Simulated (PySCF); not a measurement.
# C6H5F3O: runs on many settings, part 2 of 2

PySCF 2.14.0. Atoms count from 0. The steps go on from the part before.

## Step 6: Indirect couplings: BHandHLYP/pcSseg-0

Job settings and geometry (Å):

```
{"job": {"kind": "j", "xc": "BHandHLYP", "basis": "pcSseg-0", "scf": {"conv": 1e-08, "aux": "def2-qzvpp-jkfit"}}, "charge": 0, "multiplicity": 1}
C     -2.282138     0.964809     0.379854
C     -2.002460    -0.491197     0.003555
C     -0.594138    -0.740856    -0.129351
C      0.596786    -0.914607    -0.230750
C      1.996423    -1.091100    -0.345363
O      2.599978    -2.089088    -0.624857
C      2.741953     0.253428    -0.049996
F      2.462963     0.698845     1.186379
F      4.063633     0.138315    -0.146355
F      2.355237     1.216491    -0.903220
H     -1.893119     1.637226    -0.380451
H     -1.810751     1.210384     1.328056
H     -3.353281     1.123673     0.470877
H     -2.398995    -1.166408     0.767691
H     -2.486505    -0.741925    -0.945120
```

With the program's defaults for keys left out, this is: BHandHLYP/pcSseg-0 indirect spin-spin coupling, non-relativistic, gas phase.

The log of the run:

```text
final grid: 140128 points
cycle   1  E = -604.3082340757  dE =  1.994e+00  |g| = 1.144e+00  |ddm| = 4.338e+00
cycle   2  E = -603.9818381796  dE =  3.264e-01  |g| = 1.840e+00  |ddm| = 3.797e+00
cycle   3  E = -604.5983770392  dE = -6.165e-01  |g| = 1.926e-01  |ddm| = 2.441e+00
cycle   4  E = -604.6045354676  dE = -6.158e-03  |g| = 9.119e-02  |ddm| = 2.849e-01
cycle   5  E = -604.6060234542  dE = -1.488e-03  |g| = 1.345e-02  |ddm| = 1.175e-01
cycle   6  E = -604.6060597265  dE = -3.627e-05  |g| = 8.131e-03  |ddm| = 3.033e-02
cycle   7  E = -604.6060764895  dE = -1.676e-05  |g| = 3.247e-03  |ddm| = 1.388e-02
cycle   8  E = -604.6060793904  dE = -2.901e-06  |g| = 6.946e-04  |ddm| = 6.361e-03
cycle   9  E = -604.6060796165  dE = -2.261e-07  |g| = 2.269e-04  |ddm| = 1.911e-03
cycle  10  E = -604.6060796419  dE = -2.534e-08  |g| = 7.490e-05  |ddm| = 5.244e-04
cycle  11  E = -604.6060796458  dE = -3.914e-09  |g| = 2.779e-05  |ddm| = 2.045e-04
converged SCF energy = -604.6060796458

Indirect spin-spin couplings (Hz)
  i      j    bonds     total        FC       PSO       DSO        SD
  0 C    7 F    6      0.381     0.394    -0.045     0.048    -0.016
  0 C    8 F    6      1.302     1.409     0.068    -0.144    -0.030
  0 C    9 F    6      0.384     0.397    -0.045     0.049    -0.016
  0 C   10 H    1    152.800   150.646     1.439     0.716         -
  0 C   11 H    1    152.780   150.625     1.439     0.716         -
  0 C   12 H    1    151.084   148.900     1.501     0.683         -
  0 C   13 H    2    -10.175   -10.246     0.274    -0.203         -
  0 C   14 H    2    -10.148   -10.219     0.274    -0.204         -
  1 C    7 F    5     -0.767    -0.681    -0.047    -0.038    -0.002
  1 C    8 F    5     -0.850    -0.770     0.111    -0.190    -0.002
  1 C    9 F    5     -0.769    -0.681    -0.048    -0.037    -0.002
  1 C   10 H    2     -8.370    -8.428     0.209    -0.151         -
  1 C   11 H    2     -8.383    -8.441     0.208    -0.150         -
  1 C   12 H    2     -6.965    -7.070     0.261    -0.156         -
  1 C   13 H    1    155.379   152.974     1.493     0.912         -
  1 C   14 H    1    155.553   153.150     1.492     0.912         -
  2 C    7 F    4      3.670     4.698    -1.056     0.009     0.019
  2 C    8 F    4      6.103     5.626     0.566    -0.278     0.188
  2 C    9 F    4      3.723     4.757    -1.066     0.010     0.021
  2 C   10 H    3      4.205     4.116    -0.028     0.117         -
  2 C   11 H    3      4.148     4.060    -0.028     0.116         -
  2 C   12 H    3     14.051    14.262     0.171    -0.382         -
  2 C   13 H    2    -26.256   -25.970    -0.242    -0.043         -
  2 C   14 H    2    -26.222   -25.934    -0.243    -0.044         -
  3 C    7 F    3     -5.469    -5.595    -0.148     0.222     0.052
  3 C    8 F    3     15.687    15.651     0.474    -0.254    -0.184
  3 C    9 F    3     -5.405    -5.531    -0.149     0.223     0.053
  3 C   10 H    4     -0.757    -0.667    -0.069    -0.020         -
  3 C   11 H    4     -0.759    -0.670    -0.069    -0.020         -
  3 C   12 H    4      1.353     1.457     0.202    -0.305         -
  3 C   13 H    3     14.567    14.430     0.432    -0.295         -
  3 C   14 H    3     14.570    14.432     0.434    -0.296         -
  4 C    7 F    2     78.244    77.815    -1.489     0.291     1.628
  4 C    8 F    2     74.831    71.086     1.101     0.211     2.433
  4 C    9 F    2     78.291    77.873    -1.489     0.291     1.616
  4 C   10 H    5      0.245     0.261    -0.020     0.004         -
  4 C   11 H    5      0.245     0.262    -0.020     0.003         -
  4 C   12 H    5     -0.287    -0.184     0.054    -0.157         -
  4 C   13 H    4     -7.875    -7.768     0.006    -0.113         -
  4 C   14 H    4     -7.857    -7.751     0.007    -0.114         -
  5 O    7 F    3     -0.805    -5.213     0.489     0.143     3.776
  5 O    8 F    3     -5.001     1.971    -4.208    -0.048    -2.717
  5 O    9 F    3     -0.789    -5.226     0.484     0.143     3.810
  5 O   10 H    6      0.207     0.123     0.005     0.080         -
  5 O   11 H    6      0.208     0.123     0.005     0.080         -
  5 O   13 H    5     -5.393    -5.548     0.080     0.074         -
  5 O   14 H    5     -5.384    -5.538     0.080     0.074         -
  6 C    7 F    1   -430.554  -409.225   -33.594     1.654    10.610
  6 C    8 F    1   -458.739  -427.391   -41.208     1.660     8.200
  6 C    9 F    1   -430.531  -409.208   -33.592     1.654    10.614
  6 C   12 H    6      0.247     0.312     0.055    -0.119         -
  6 C   13 H    5      1.169     1.210     0.054    -0.094         -
  6 C   14 H    5      1.165     1.206     0.054    -0.094         -
  7 F    8 F    2    349.054   276.659     2.727     0.119    69.549
  7 F    9 F    2    421.129   319.640    21.814     0.195    79.480
  7 F   11 H    7      0.251    -0.017    -0.446     0.698     0.016
  7 F   12 H    7     -0.275    -0.004     0.098    -0.375     0.007
  7 F   14 H    6      1.028     1.329     0.251    -0.579     0.028
  8 F    9 F    2    348.616   276.079     2.869     0.119    69.549
  8 F   10 H    7     -0.327    -0.064     0.218    -0.479    -0.002
  8 F   11 H    7     -0.328    -0.064     0.218    -0.480    -0.002
  8 F   13 H    6      0.207     0.544     0.353    -0.719     0.030
  8 F   14 H    6      0.206     0.543     0.353    -0.719     0.029
  9 F   10 H    7      0.253    -0.018    -0.448     0.702     0.016
  9 F   12 H    7     -0.274    -0.004     0.097    -0.374     0.007
  9 F   13 H    6      1.035     1.335     0.250    -0.579     0.028
 10 H   11 H    2    -15.514   -14.211     1.039    -2.341         -
 10 H   12 H    2    -15.425   -13.995     1.074    -2.504         -
 10 H   13 H    3      8.960    10.562     1.160    -2.762         -
 10 H   14 H    3      2.874     3.171     0.176    -0.473         -
 11 H   12 H    2    -15.415   -13.983     1.075    -2.506         -
 11 H   13 H    3      2.937     3.226     0.169    -0.458         -
 11 H   14 H    3      8.956    10.558     1.160    -2.762         -
 12 H   13 H    3      2.798     3.098     0.190    -0.491         -
 12 H   14 H    3      2.844     3.139     0.187    -0.483         -
 13 H   14 H    2    -20.510   -19.515     1.080    -2.076         -
```

Wall time 38 s (1 thread of Intel Xeon at 2.70GHz, shared host); peak memory 0.68 GiB.

This basis has no tight s functions, so the Fermi-contact terms are rough.


| pair | bonds | J (Hz) | Fermi contact (Hz) |
| --- | --- | --- | --- |
| C6–F7 | 1 | -439.9 | -415.3 |
| C1–H13 | 1 | 155.5 | 153.1 |
| C0–H10 | 1 | 152.2 | 150.1 |
| F7–F8 | 2 | 372.9 | 290.8 |
| C4–F7 | 2 | 77.1 | 75.6 |
| C2–H13 | 2 | -26.2 | -26.0 |
| H13–H14 | 2 | -20.5 | -19.5 |
| H10–H11 | 2 | -15.5 | -14.1 |
| C0–H13 | 2 | -10.2 | -10.2 |
| C1–H10 | 2 | -7.9 | -8.0 |
| C3–H13 | 3 | 14.6 | 14.4 |
| C2–H10 | 3 | 7.5 | 7.5 |
| H10–H13 | 3 | 4.9 | 5.6 |
| O5–F7 | 3 | -2.2 | -2.8 |
| C3–F7 | 3 | 1.6 | 1.5 |
| C4–H13 | 4 | -7.9 | -7.8 |
| C2–F7 | 4 | 4.5 | 5.0 |

The spin-dipole term was solved for some atoms only; pairs without it lack that part.

The response was solved for the nuclei of F, H alone, so couplings that need other nuclei can be missing.

Quadrupole couplings from the field gradients of the same density:

| atom | isotope | eQq/h (MHz) | η |
| --- | --- | --- | --- |
| O5 | 17O | 14.8 | 0.53 |

Joined with the shifts from before (PBE0/pcSseg-1, scaled to CDCl3), the couplings predict the line list below for 400 MHz.

1H NMR δ 2.65 (q, J = 4.9 Hz, 2H), 1.41 (t, J = 4.9 Hz, 3H). The letters are first-order; like nuclei with unlike couplings give more lines.

## Step 7: Summary of results

This closing draws on all 2 parts.

```
                                                                 quantity                                            value
                                   13C shifts against TMS (PBE0/pcSseg-1)        172.4, 125.9, 117.5, 82.5, 16.0, 15.3 ppm
   1H shifts against TMS (PBE0/pcSseg-1, means over atoms taken as alike)                                   2.70, 1.38 ppm
                                   17O shifts against H2O (PBE0/pcSseg-1)                                        664.9 ppm
19F shifts against CFCl3 (PBE0/pcSseg-1, means over atoms taken as alike)                                        -90.6 ppm
                                          lowest singlet (PBE0/def2-SVPD)                      3.95 eV (314 nm), f = 0.000
                                 brightest single state of those computed                      state 3, 5.45 eV, f = 0.193
                                                           lowest triplet                                          3.34 eV
                       largest coupling of the table (BHandHLYP/pcSseg-0)                         1J(C,F) C6–F7, -439.9 Hz
                                            property runs in this session  5, of which 2 failed and 0 gave unsound results
```

Single values in the summary come from the first run of each kind that ended normally (PBE0/pcSseg-1; PBE0/def2-SVPD; BHandHLYP/pcSseg-0), which need not be the best level. At PBE0/pcSseg-1: The widest tensor belongs to O5: span 1282 ppm, with a paramagnetic part of -723 ppm. The first singlet state (HOMO→LUMO 0.88, HOMO−1→LUMO 0.11) lies at 3.95 eV and is dark; of the 6 states computed, the strongest absorption comes from state 3 at 5.45 eV (the last state computed is bright too, and its partners may lie past the list). The lowest triplet lies 0.61 eV below the lowest singlet (triplets in Tamm-Dancoff, singlets in full TDDFT). In the run at BHandHLYP/pcSseg-0, the largest coupling of the table is C6–F7 (mean over like pairs), -439.9 Hz, of which the Fermi-contact term gives -415.3 Hz. Density functionals describe couplings to fluorine poorly, F–F couplings above all, so those rows are rough. Couplings from bases without tight functions are rough.
